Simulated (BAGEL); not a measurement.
**singlet CH4FOSi+: a chain of runs**

Aim: a single-point energy (singlet CH4FOSi+, HF/cc-pVDZ), then the energy (doublet CH4FOSi, NEVPT2(3,3)/cc-pVDZ), then the energy (doublet CH4FOSi, CASPT2(3,3)/cc-pVDZ) of CH4FOSi. 

The results are computed with BAGEL 1.2.2.

3 further runs of the same task are left out: 3 set aside as unsound or not needed.

## (1) The structure to begin with

CH4FOSi+: 8 atoms, total charge +1, spin state singlet. SMILES of the parent species: `[CH2][SiH](O)F`. The C1–H6 distance was set to 2.063 Å, away from the relaxed value. That shape belongs to the parent species and isn't relaxed for this state. At this shape a bond of the SMILES string is far longer than usual.

Bond lengths: C1–Si2 1.832 Å, Si2–O3 1.633 Å, Si2–F4 1.599 Å, C1–H5 1.086 Å, Si2–H7 1.476 Å, O3–H8 0.958 Å. Angles: C1–Si2–O3 112.6°, C1–Si2–F4 106.6°, O3–Si2–F4 110.7°, C1–Si2–H7 114.2°, O3–Si2–H7 105.1°, F4–Si2–H7 107.6°, Si2–C1–H5 122.7°, Si2–O3–H8 118.2°.

## (2) The energy at HF/cc-pVDZ (density fitting with svp-jkfit) (run 1)

The input, job.json:

```json
{ "bagel" : [

{
  "title" : "molecule",
  "basis" : "cc-pvdz.json",
  "df_basis" : "svp-jkfit",
  "geometry" : [
    { "atom" : "C", "xyz" : [    -1.07915645,     1.80248125,    -0.83470715 ] },
    { "atom" : "Si", "xyz" : [     1.76714904,     0.33662069,    -2.14976756 ] },
    { "atom" : "O", "xyz" : [     3.63211975,    -0.79664806,     0.03267714 ] },
    { "atom" : "F", "xyz" : [     3.17726267,     2.47276711,    -3.75433401 ] },
    { "atom" : "H", "xyz" : [    -1.75643429,     3.64326347,    -1.43526211 ] },
    { "atom" : "H", "xyz" : [    -3.34046887,    -0.00642507,     1.77596461 ] },
    { "atom" : "H", "xyz" : [     1.26448189,    -1.80821846,    -3.86185943 ] },
    { "atom" : "H", "xyz" : [     4.00760833,     0.24591384,     1.46527852 ] }
  ]
},

{
  "title" : "hf",
  "charge" : 1
},

{
  "title" : "print",
  "file" : "orbitals.molden",
  "orbitals" : true
}

]}
```

The basis set cc-pVDZ is read from a file made from the Basis Set Exchange's data (not shown).

The run is started by

```bash
$ BAGEL_NUM_THREADS=1 BAGEL job.json > job.out
```

What it wrote:

```text
* using 1 threads per process

  ===============================================================
  ===============================================================

  *** Geometry ***

  { "atom" : "C", "xyz" : [     -1.079156,      1.802481,     -0.834707 ] },
  { "atom" : "Si", "xyz" : [      1.767149,      0.336621,     -2.149768 ] },
  { "atom" : "O", "xyz" : [      3.632120,     -0.796648,      0.032677 ] },
  { "atom" : "F", "xyz" : [      3.177263,      2.472767,     -3.754334 ] },
  { "atom" : "H", "xyz" : [     -1.756434,      3.643263,     -1.435262 ] },
  { "atom" : "H", "xyz" : [     -3.340469,     -0.006425,      1.775965 ] },
  { "atom" : "H", "xyz" : [      1.264482,     -1.808218,     -3.861859 ] },
  { "atom" : "H", "xyz" : [      4.007608,      0.245914,      1.465279 ] },

  Number of auxiliary basis functions:      429

  Since a DF basis is specified, we compute 2- and 3-index integrals:
    o Being stored without compression. Storage requirement is 0.022 GB

  Number of basis functions:       80
  Number of electrons      :       41

    * METHOD: MOLECULE                             0.18

  *** RHF ***

  === Nuclear Repulsion ===
   171.1467942624

      * DIIS with orbital gradients will be used.

  === RHF iteration (cc-pvdz.json) ===
      0       -502.69735784          0.01913898           0.04
      1       -502.87598167          0.01389619           0.04
      2       -502.99458679          0.00151373           0.04
      3       -502.99692652          0.00038081           0.04
      4       -502.99706898          0.00016633           0.04
      5       -502.99710254          0.00009245           0.04
      6       -502.99711563          0.00005751           0.04
      7       -502.99712401          0.00002935           0.04
      8       -502.99712641          0.00001214           0.04
      9       -502.99712672          0.00000601           0.04
     10       -502.99712678          0.00000289           0.04
     11       -502.99712679          0.00000140           0.04
     12       -502.99712680          0.00000063           0.04
     13       -502.99712680          0.00000028           0.04
     14       -502.99712680          0.00000016           0.04
     15       -502.99712680          0.00000011           0.04
     16       -502.99712680          0.00000008           0.04
     17       -502.99712680          0.00000004           0.04
     18       -502.99712680          0.00000002           0.04
     19       -502.99712680          0.00000001           0.04
     20       -502.99712680          0.00000001           0.04
    * SCF iteration converged.

    * Permanent dipole moment:
           (    3.353611,    -0.456459,    -1.916758) a.u.

    * METHOD: HF                                   1.05

    * METHOD: PRINT                                0.02

  ===============================================================
```

Run time: 1.4 s. Hardware: 1 thread of Arm Neoverse V1, shared host; peak memory 0.14 GiB.

## (3) Doublet neutral CH4FOSi: a single-point energy at NEVPT2(3,3)/cc-pVDZ (density fitting with svp-jkfit) (run 2)

The input, input.json:

```json
{ "bagel": [

{
  "title": "molecule",
  "basis": "cc-pvdz.json",
  "df_basis": "svp-jkfit",
  "angstrom": false,
  "geometry": [
    { "atom": "C", "xyz": [    -1.07915645,     1.80248125,    -0.83470715 ] },
    { "atom": "Si", "xyz": [     1.76714904,     0.33662069,    -2.14976756 ] },
    { "atom": "O", "xyz": [     3.63211975,    -0.79664806,     0.03267714 ] },
    { "atom": "F", "xyz": [     3.17726267,     2.47276711,    -3.75433401 ] },
    { "atom": "H", "xyz": [    -1.75643429,     3.64326347,    -1.43526211 ] },
    { "atom": "H", "xyz": [    -3.34046887,    -0.00642507,     1.77596461 ] },
    { "atom": "H", "xyz": [     1.26448189,    -1.80821846,    -3.86185943 ] },
    { "atom": "H", "xyz": [     4.00760833,     0.24591384,     1.46527852 ] }
  ]
},

{ "title": "hf", "charge": 1 },

{ "title": "casscf", "nstate": 1, "nact": 3, "nclosed": 19, "nspin": 1, "active": [20, 21, 22], "maxiter": 200, "natocc": true },

{
  "title": "nevpt2",
  "nstate": 1,
  "nact": 3,
  "nclosed": 19,
  "nspin": 1,
  "active": [20, 21, 22],
  "maxiter": 200,
  "natocc": true,
  "ncore": 8
},

{ "title": "print", "file": "orbitals.molden", "orbitals": true }

]}
```

The basis set cc-pVDZ is read from a file made from the Basis Set Exchange's data (not shown).

The run is started by

```bash
$ BAGEL_NUM_THREADS=1 BAGEL input.json > input.out
```

What it wrote:

```text
* using 1 threads per process

  ===============================================================
  ===============================================================

  *** Geometry ***

  { "atom" : "C", "xyz" : [     -1.079156,      1.802481,     -0.834707 ] },
  { "atom" : "Si", "xyz" : [      1.767149,      0.336621,     -2.149768 ] },
  { "atom" : "O", "xyz" : [      3.632120,     -0.796648,      0.032677 ] },
  { "atom" : "F", "xyz" : [      3.177263,      2.472767,     -3.754334 ] },
  { "atom" : "H", "xyz" : [     -1.756434,      3.643263,     -1.435262 ] },
  { "atom" : "H", "xyz" : [     -3.340469,     -0.006425,      1.775965 ] },
  { "atom" : "H", "xyz" : [      1.264482,     -1.808218,     -3.861859 ] },
  { "atom" : "H", "xyz" : [      4.007608,      0.245914,      1.465279 ] },

  Number of auxiliary basis functions:      429

  Since a DF basis is specified, we compute 2- and 3-index integrals:
    o Being stored without compression. Storage requirement is 0.022 GB

  Number of basis functions:       80
  Number of electrons      :       41

    * METHOD: MOLECULE                             0.18

  *** RHF ***

  === Nuclear Repulsion ===
   171.1467942624

      * DIIS with orbital gradients will be used.

  === RHF iteration (cc-pvdz.json) ===
      0       -502.69735784          0.01913898           0.05
      1       -502.87598167          0.01389619           0.04
      2       -502.99458679          0.00151373           0.04
      3       -502.99692652          0.00038081           0.04
      4       -502.99706898          0.00016633           0.04
      5       -502.99710254          0.00009245           0.04
      6       -502.99711563          0.00005751           0.04
      7       -502.99712401          0.00002935           0.04
      8       -502.99712641          0.00001214           0.04
      9       -502.99712672          0.00000601           0.04
     10       -502.99712678          0.00000289           0.04
     11       -502.99712679          0.00000140           0.04
     12       -502.99712680          0.00000063           0.04
     13       -502.99712680          0.00000028           0.04
     14       -502.99712680          0.00000016           0.04
     15       -502.99712680          0.00000011           0.04
     16       -502.99712680          0.00000008           0.04
     17       -502.99712680          0.00000004           0.04
     18       -502.99712680          0.00000002           0.04
     19       -502.99712680          0.00000001           0.04
     20       -502.99712680          0.00000001           0.04
    * SCF iteration converged.

    * Permanent dipole moment:
           (    3.353611,    -0.456459,    -1.916758) a.u.

    * METHOD: HF                                   1.05

  ---------------------------
      CASSCF calculation
  ---------------------------

    ==== Active orbitals : =====
         Orbital 20
         Orbital 21
         Orbital 22
    ============================

    * nstate   :      1
    * nclosed  :     19
    * nact     :      3
    * nvirt    :     58
  === CASSCF iteration (cc-pvdz.json) ===

    * Using the second-order algorithm

      0  0      -503.30518053     1.52e-02      0.02

      1  0      -503.39145261     3.33e-03      0.28

      2  0      -503.39958506     6.35e-04      0.28

      3  0      -503.39977534     1.30e-04      0.27

      4  0      -503.39978071     2.61e-05      0.27

      5  0      -503.39978092     5.38e-06      0.29

      6  0      -503.39978092     1.12e-06      0.28

      7  0      -503.39978092     2.34e-07      0.28

      8  0      -503.39978092     4.90e-08      0.25

      9  0      -503.39978092     1.02e-08      0.23

     10  0      -503.39978092     2.13e-09      0.19

    * Second-order optimization converged. *

     guess   0:   closed 1..                  open .1.

  === FCI iteration ===

      0  0      -503.32916813     5.78e-02      0.00
      1  0      -503.39862746     4.38e-03      0.00
      2  0      -503.39974386     1.31e-03      0.00
      3  0      -503.39978036     1.68e-04      0.00
      4  0      -503.39978087     2.97e-05      0.00
      5  0      -503.39978092     8.38e-06      0.00
      6  0      -503.39978092     3.75e-06      0.00
      7  0 *    -503.39978092     2.72e-15      0.00

     * ci vector, state   0, <S^2> = 0.7500
       2a.     0.9112962729
       .a2     0.3445586150
       aba    -0.1840146747
       aab    -0.0920089148
       baa    -0.0920057599

    * METHOD: CASSCF                               2.75

    * freezing 8 orbitals

  === DF-NEVPT2 calculation ===

    * 3-index integral transformation done
    * assembly done

      NEVPT2 correlation energy:   -0.5581746679      0.17

          (+0)     -0.4857986255
          (+0)'    -0.0170859462
          (+1)     -0.0102752515
          (+1)'    -0.0001936568
          (+2)     -0.0002645410
          (-1)     -0.0356069470
          (-1)'    -0.0022679997
          (-2)     -0.0066817001

      NEVPT2 total energy:       -503.9579555920

    * METHOD: NEVPT2                               0.26

    * METHOD: PRINT                                0.02

  ===============================================================
```

Wall time 4.5 s (1 thread of Arm Neoverse V1, shared host); peak memory 0.14 GiB.

## (4) Doublet neutral CH4FOSi: a single-point energy at CASPT2(3,3)/cc-pVDZ (density fitting with svp-jkfit) (run 3)

The input, caspt2.json:

```json
{ "bagel": [

{
  "title": "molecule",
  "basis": "cc-pvdz.json",
  "df_basis": "svp-jkfit",
  "geometry": [
    { "atom": "C", "xyz": [    -1.07915645,     1.80248125,    -0.83470715 ] },
    { "atom": "Si", "xyz": [     1.76714904,     0.33662069,    -2.14976756 ] },
    { "atom": "O", "xyz": [     3.63211975,    -0.79664806,     0.03267714 ] },
    { "atom": "F", "xyz": [     3.17726267,     2.47276711,    -3.75433401 ] },
    { "atom": "H", "xyz": [    -1.75643429,     3.64326347,    -1.43526211 ] },
    { "atom": "H", "xyz": [    -3.34046887,    -0.00642507,     1.77596461 ] },
    { "atom": "H", "xyz": [     1.26448189,    -1.80821846,    -3.86185943 ] },
    { "atom": "H", "xyz": [     4.00760833,     0.24591384,     1.46527852 ] }
  ]
},

{
  "title": "hf",
  "charge": 1
},

{
  "title": "casscf",
  "nstate": 1,
  "nact": 3,
  "nclosed": 19,
  "nspin": 1,
  "active": [20, 21, 22],
  "maxiter": 200,
  "natocc": true
},

{
  "title": "print",
  "file": "orbitals.molden",
  "orbitals": true
},

{
  "title": "smith",
  "method": "caspt2",
  "ms": true,
  "xms": true,
  "sssr": true,
  "shift": 0.2,
  "shift_imag": true,
  "ncore": 8
}

]}
```

The basis set cc-pVDZ is read from a file made from the Basis Set Exchange's data (not shown).

The run is started by

```bash
$ BAGEL_NUM_THREADS=1 BAGEL caspt2.json > caspt2.out
```

What it wrote:

```text
* using 1 threads per process

  ===============================================================
  ===============================================================

  *** Geometry ***

  { "atom" : "C", "xyz" : [     -1.079156,      1.802481,     -0.834707 ] },
  { "atom" : "Si", "xyz" : [      1.767149,      0.336621,     -2.149768 ] },
  { "atom" : "O", "xyz" : [      3.632120,     -0.796648,      0.032677 ] },
  { "atom" : "F", "xyz" : [      3.177263,      2.472767,     -3.754334 ] },
  { "atom" : "H", "xyz" : [     -1.756434,      3.643263,     -1.435262 ] },
  { "atom" : "H", "xyz" : [     -3.340469,     -0.006425,      1.775965 ] },
  { "atom" : "H", "xyz" : [      1.264482,     -1.808218,     -3.861859 ] },
  { "atom" : "H", "xyz" : [      4.007608,      0.245914,      1.465279 ] },

  Number of auxiliary basis functions:      429

  Since a DF basis is specified, we compute 2- and 3-index integrals:
    o Being stored without compression. Storage requirement is 0.022 GB

  Number of basis functions:       80
  Number of electrons      :       41

    * METHOD: MOLECULE                             0.18

  *** RHF ***

  === Nuclear Repulsion ===
   171.1467942624

      * DIIS with orbital gradients will be used.

  === RHF iteration (cc-pvdz.json) ===
      0       -502.69735784          0.01913898           0.04
      1       -502.87598167          0.01389619           0.04
      2       -502.99458679          0.00151373           0.04
      3       -502.99692652          0.00038081           0.04
      4       -502.99706898          0.00016633           0.04
      5       -502.99710254          0.00009245           0.04
      6       -502.99711563          0.00005751           0.04
      7       -502.99712401          0.00002935           0.04
      8       -502.99712641          0.00001214           0.04
      9       -502.99712672          0.00000601           0.04
     10       -502.99712678          0.00000289           0.04
     11       -502.99712679          0.00000140           0.04
     12       -502.99712680          0.00000063           0.04
     13       -502.99712680          0.00000028           0.04
     14       -502.99712680          0.00000016           0.04
     15       -502.99712680          0.00000011           0.04
     16       -502.99712680          0.00000008           0.04
     17       -502.99712680          0.00000004           0.04
     18       -502.99712680          0.00000002           0.04
     19       -502.99712680          0.00000001           0.04
     20       -502.99712680          0.00000001           0.04
    * SCF iteration converged.

    * Permanent dipole moment:
           (    3.353611,    -0.456459,    -1.916758) a.u.

    * METHOD: HF                                   1.05

  ---------------------------
      CASSCF calculation
  ---------------------------

    ==== Active orbitals : =====
         Orbital 20
         Orbital 21
         Orbital 22
    ============================

    * nstate   :      1
    * nclosed  :     19
    * nact     :      3
    * nvirt    :     58
  === CASSCF iteration (cc-pvdz.json) ===

    * Using the second-order algorithm

      0  0      -503.30518053     1.52e-02      0.02

      1  0      -503.39145261     3.33e-03      0.28

      2  0      -503.39958506     6.35e-04      0.28

      3  0      -503.39977534     1.30e-04      0.27

      4  0      -503.39978071     2.61e-05      0.26

      5  0      -503.39978092     5.38e-06      0.29

      6  0      -503.39978092     1.12e-06      0.28

      7  0      -503.39978092     2.34e-07      0.27

      8  0      -503.39978092     4.90e-08      0.25

      9  0      -503.39978092     1.02e-08      0.23

     10  0      -503.39978092     2.13e-09      0.19

    * Second-order optimization converged. *

     guess   0:   closed 1..                  open .1.

  === FCI iteration ===

      0  0      -503.32916813     5.78e-02      0.00
      1  0      -503.39862746     4.38e-03      0.00
      2  0      -503.39974386     1.31e-03      0.00
      3  0      -503.39978036     1.68e-04      0.00
      4  0      -503.39978087     2.97e-05      0.00
      5  0      -503.39978092     8.38e-06      0.00
      6  0      -503.39978092     3.75e-06      0.00
      7  0 *    -503.39978092     2.72e-15      0.00

     * ci vector, state   0, <S^2> = 0.7500
       2a.     0.9112962729
       .a2     0.3445586150
       aba    -0.1840146747
       aab    -0.0920089148
       baa    -0.0920057599

    * METHOD: CASSCF                               2.73

    * METHOD: PRINT                                0.02

  === SMITH program ===

    * freezing 8 orbitals

    * Approximate memory requirement for SMITH calulation per MPI process:
      o Storage requirement for T-amplitude, lambda, and residual is 0.02 GB
      o Storage requirement for MO integrals is 0.01 GB
    * Calculating and saving rdm4f

    * Zeroth order energy : state  0       -0.7687601389

    * CASPT2 iteration is performed using orthogonal basis

      -------------------------------------------  CASPT2 iteration  ---------------------------------------------------
       #      aibj      arbs      arbi      airj      risj      airs      arst      rist         Etot      error   time
      ------------------------------------------------------------------------------------------------------------------

       0  -0.48470  -0.00892  -0.03884  -0.01150  -0.00041  -0.01694  -0.00274  -0.00025   -0.5642924  0.0008443   0.09
       1  -0.48474  -0.00895  -0.03892  -0.01153  -0.00042  -0.01706  -0.00277  -0.00026   -0.5646573  0.0001040   0.08
       2  -0.48474  -0.00895  -0.03892  -0.01153  -0.00042  -0.01706  -0.00277  -0.00026   -0.5646637  0.0000145   0.08
       3  -0.48474  -0.00895  -0.03892  -0.01153  -0.00042  -0.01707  -0.00277  -0.00026   -0.5646638  0.0000022   0.08
       4  -0.48474  -0.00895  -0.03892  -0.01153  -0.00042  -0.01707  -0.00277  -0.00026   -0.5646638  0.0000003   0.09

      ------------------------------------------------------------------------------------------------------------------

    * CASPT2 energy : state  0     -503.9668156028
        w/o shift correction       -503.9644447362
        reference weight              0.8612351105

    * METHOD: SMITH                                0.62

  ===============================================================
```

Run time: 4.8 s. Hardware: 1 thread of Arm Neoverse V1, shared host; peak memory 0.17 GiB.

## (5) Summary of results

| quantity | value |
| --- | --- |
| run 1, HF/cc-pVDZ: total energy | -502.99713 Eh |
| run 1, HF/cc-pVDZ: HOMO energy | -18.70 eV |
| run 1, HF/cc-pVDZ: LUMO energy | -7.15 eV |
| run 1, HF/cc-pVDZ: HOMO–LUMO gap | 11.55 eV |
| doublet neutral CH4FOSi, run 2: total energy | -503.95796 Eh |
| doublet neutral CH4FOSi, run 3: total energy | -503.96682 Eh |
